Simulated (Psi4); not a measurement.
# CHBr2F (dibromofluoromethane) at 4 levels

Aim: a comparison of 4 runs (B2PLYP/6-31G*, CAM-B3LYP/6-31G*, M06-2X/6-31G*, wB97X/6-31G*) of CHBr2F (dibromofluoromethane). 

The calculation is run with Psi4 1.11.

2 further runs of the same task are left out: 2 set aside as unsound or not needed.

## (1) The system as given

CHBr2F: 5 atoms, total charge 0, spin state singlet. SMILES: `FC(Br)Br`. The C2–Br4 distance was set to 3.469 Å, away from the relaxed value. At this shape a bond of the SMILES string is far longer than usual.

Bond lengths: F1–C2 1.338 Å, C2–Br3 1.927 Å, C2–H5 1.087 Å. Angles: F1–C2–Br3 109.7°, F1–C2–H5 110.1°, Br3–C2–H5 107.6°.

## (2) A single-point energy at B2PLYP/6-31G(d) (density fitting for correlation, spherical functions) (run 1)

The input, calc.dat:

```
memory 2200 mb

molecule {
  F
  C 1 1.337701
  Br 2 1.927113 1 109.65214
  Br 2 3.4688 1 109.65222 3 123.49019
  H 2 1.086516 1 110.1477 3 -118.25454
  symmetry c1
}

set {
  basis                6-31G*
  reference            rks
  puream               true
  e_convergence        1e-09
  d_convergence        1e-08
  scf_type             pk
  dft_radial_points    99
  dft_spherical_points 590
  num_frozen_docc      20
}

energy_value, wavefunction = energy('b2plyp', return_wfn=True)
```

Started as:

```console
$ psi4 -i calc.dat -o calc.out -n 1
```

calc.out:

```text
[...]
  Running in c1 symmetry.
[...]
  Nuclear repulsion =  373.215291924687051
[...]
  Multiplicity = 1
[...]
  Nalpha       = 43
  Nbeta        = 43
[...]
    Number of basis functions: 94
[...]
   @RKS iter   1: -5284.21020994104310   -2.97990e+00   2.03461e-02 DIIS/ADIIS
[...]
   @RKS iter  17: -5284.92204294613293   -2.54659e-11   8.15686e-09 DIIS
[...]
  @RKS Final Energy: -5284.92204294613293
   => Energetics <=
    Nuclear Repulsion Energy =            373.2152919246870511
    One-Electron Energy =               -8097.4527093996221083
    Two-Electron Energy =                2533.7620449739747528
    DFT Exchange-Correlation Energy =     -94.4466704451737797
    Empirical Dispersion Energy =           0.0000000000000000
    VV10 Nonlocal Energy =                  0.0000000000000000
    Total Energy =                      -5284.9220429461329331
[...]
 Multipole Moments:
 ------------------------------------------------------------------------------------
     Multipole            Electronic (a.u.)      Nuclear  (a.u.)        Total (a.u.)
 ------------------------------------------------------------------------------------
 L = 1.  Multiply by 2.5417464519 to convert [e a0] to [Debye]
 Dipole X            :          2.8091898           -4.7865386           -1.9773487
 Dipole Y            :         -1.7660250            0.5133244           -1.2527006
 Dipole Z            :          2.8224650           -3.1843045           -0.3618395
 Magnitude           :                                                    2.3685638
[...]
```

It took 7.2 s on 1 thread of AMD EPYC 9R45 (Zen 5), shared host; peak memory 0.83 GiB.

## (3) A single-point energy at CAM-B3LYP/6-31G(d) (spherical functions) (run 2)

The input, chbr2f.dat:

```
memory 2200 mb

molecule {
  F
  C 1 1.337701
  Br 2 1.927113 1 109.65214
  Br 2 3.4688 1 109.65222 3 123.49019
  H 2 1.086516 1 110.1477 3 -118.25454
  symmetry c1
}

set {
  basis 6-31G*
  puream true
  e_convergence 1e-09
  d_convergence 1e-08
  scf_type pk
  dft_radial_points 99
  dft_spherical_points 590
}

e, wfn = energy("cam-b3lyp", return_wfn=True)
oeprop(wfn, "MULLIKEN_CHARGES", "LOWDIN_CHARGES", "DIPOLE", title="CAM-B3LYP")
print_variables()
```

Started as:

```console
$ psi4 -i chbr2f.dat -o chbr2f.out -n 1
```

chbr2f.out:

```text
[...]
  Running in c1 symmetry.
[...]
  Nuclear repulsion =  373.215291924687051
[...]
  Multiplicity = 1
[...]
  Nalpha       = 43
  Nbeta        = 43
[...]
    Number of basis functions: 94
[...]
   @RKS iter   1: -5285.52678437400664   -2.73116e+00   2.17562e-02 DIIS/ADIIS
[...]
   @RKS iter  17: -5286.29404912433438    1.81899e-12   6.72313e-09 DIIS
[...]
  @RKS Final Energy: -5286.29404912433438
   => Energetics <=
    Nuclear Repulsion Energy =            373.2152919246870511
    One-Electron Energy =               -8097.1427802693624471
    Two-Electron Energy =                2592.5260142152801563
    DFT Exchange-Correlation Energy =    -154.8925749949401052
    Empirical Dispersion Energy =           0.0000000000000000
    VV10 Nonlocal Energy =                  0.0000000000000000
    Total Energy =                      -5286.2940491243352881
[...]
 Multipole Moments:
 ------------------------------------------------------------------------------------
     Multipole            Electronic (a.u.)      Nuclear  (a.u.)        Total (a.u.)
 ------------------------------------------------------------------------------------
 L = 1.  Multiply by 2.5417464519 to convert [e a0] to [Debye]
 Dipole X            :          2.8603942           -4.7865386           -1.9261444
 Dipole Y            :         -1.7255228            0.5133244           -1.2121984
 Dipole Z            :          2.7813252           -3.1843045           -0.4029792
 Magnitude           :                                                    2.3112441
[...]
```

It took 10 s on 1 thread of AMD EPYC 9R45 (Zen 5), shared host; peak memory 0.91 GiB.

Run 3 isn't shown in full; the table further down has it.

## (4) The energy at wB97X/6-31G(d) (spherical functions) (run 4)

The input, job.json:

```json
{
  "schema_name": "qcschema_input",
  "schema_version": 1,
  "molecule": {
    "schema_name": "qcschema_molecule",
    "schema_version": 2,
    "symbols": ["F", "C", "Br", "Br", "H"],
    "geometry": [0.46948545, 0.76789588, 4.54695129, 1.5193039, 1.3452639, 2.32102399, 4.95537401, 0.14164064, 2.23849965, -2.092078, -1.16841766, -2.5378266, 1.56815332, 3.38240756, 2.06931247],
    "molecular_charge": 0,
    "molecular_multiplicity": 1,
    "fix_symmetry": "c1",
    "fix_com": true,
    "fix_orientation": true
  },
  "driver": "energy",
  "model": {
    "method": "wb97x",
    "basis": "6-31G*"
  },
  "keywords": {
    "reference": "rks",
    "puream": true,
    "e_convergence": 1e-09,
    "d_convergence": 1e-08,
    "scf_type": "pk",
    "dft_radial_points": 99,
    "dft_spherical_points": 590,
    "scf_properties": ["MULLIKEN_CHARGES", "DIPOLE", "LOWDIN_CHARGES"]
  }
}
```

Started as:

```console
$ psi4 --qcschema job.json -n 1 --memory 2200MB
```

stdout:

```text
[...]
  Running in c1 symmetry.
[...]
  Nuclear repulsion =  373.215254394001249
[...]
  Multiplicity = 1
[...]
  Nalpha       = 43
  Nbeta        = 43
[...]
    Number of basis functions: 94
[...]
   @RKS iter   1: -5285.34425604117860   -2.83015e+00   2.15028e-02 DIIS/ADIIS
[...]
   @RKS iter  17: -5286.10609697529344   -3.36513e-11   6.86287e-09 DIIS
[...]
  @RKS Final Energy: -5286.10609697529344
   => Energetics <=
    Nuclear Repulsion Energy =            373.2152543940012492
    One-Electron Energy =               -8097.1975132987254256
    Two-Electron Energy =                2594.1228310662245349
    DFT Exchange-Correlation Energy =    -156.2466691367939688
    Empirical Dispersion Energy =           0.0000000000000000
    VV10 Nonlocal Energy =                  0.0000000000000000
    Total Energy =                      -5286.1060969752934398
[...]
 Multipole Moments:
 ------------------------------------------------------------------------------------
     Multipole            Electronic (a.u.)      Nuclear  (a.u.)        Total (a.u.)
 ------------------------------------------------------------------------------------
 L = 1.  Multiply by 2.5417464519 to convert [e a0] to [Debye]
 Dipole X            :       -113.5721110          115.1247061            1.5525951
 Dipole Y            :         18.6724573          -17.5721418            1.1003155
 Dipole Z            :        -44.9336371           46.4415748            1.5079377
 Magnitude           :                                                    2.4279872
[...]
```

The result, in JSON:

```text
{
 "driver": "energy",
 "model": {
  "method": "wb97x",
  "basis": "6-31G*"
 },
 "success": true,
 "return_result": -5286.106096975293,
 "properties": {
  "calcinfo_nbasis": 94,
  "calcinfo_nmo": 94,
  "calcinfo_nalpha": 43,
  "calcinfo_nbeta": 43,
  "calcinfo_natom": 5,
  "nuclear_repulsion_energy": 373.21525439400125,
  "return_energy": -5286.106096975293,
  "scf_one_electron_energy": -8097.197513298725,
  "scf_two_electron_energy": 2594.1228310662245,
  "scf_xc_energy": -156.24666913679397,
  "scf_dipole_moment": [1.552595127181874, 1.100315504956388, 1.5079376696532947],
  "scf_total_energy": -5286.106096975293,
  "scf_iterations": 17
 }
}
```

Run time: 10 s. Hardware: 1 thread of AMD EPYC 9R45 (Zen 5), shared host; peak memory 0.91 GiB.

## (5) The series

```csv
run,level,fitting correlation,frozen core orbitals,energy (Eh),HOMO energy (eV),LUMO energy (eV),HOMO–LUMO gap (eV),wall time
1,"B2PLYP/6-31G* (density fitting for correlation, spherical functions)",density fitting,20,-5285.202793,-8.23,-4.67,3.56,7.2 s
2,CAM-B3LYP/6-31G* (spherical functions),–,0,-5286.294049,-8.62,-4.72,3.90,10 s
3,M06-2X/6-31G* (spherical functions),–,0,-5286.085116,-8.55,-5.05,3.50,16 s
4,wB97X/6-31G* (spherical functions),–,0,-5286.106097,-9.37,-3.92,5.46,10 s
```

## (6) What came out

```
            quantity           value
 run 4: total energy  -5286.10610 Eh
run 4: dipole moment          6.17 D
  run 4: HOMO energy        -9.37 eV
  run 4: LUMO energy        -3.92 eV
run 4: HOMO–LUMO gap         5.46 eV
```

What this shows: Over runs 2, 3, 4 the dipole moment (its size) runs from 5.87 D (CAM-B3LYP/6-31G*) to 6.17 D (wB97X/6-31G*). The HOMO–LUMO gap runs from 3.50 eV (M06-2X/6-31G*) to 5.46 eV (wB97X/6-31G*). Totals of different functionals can't be ranked against each other. In runs 1, 2, 3, 4 a closed-shell determinant meets a far-stretched bond, which it describes badly. All runs together took 44 s, the longest 16 s.
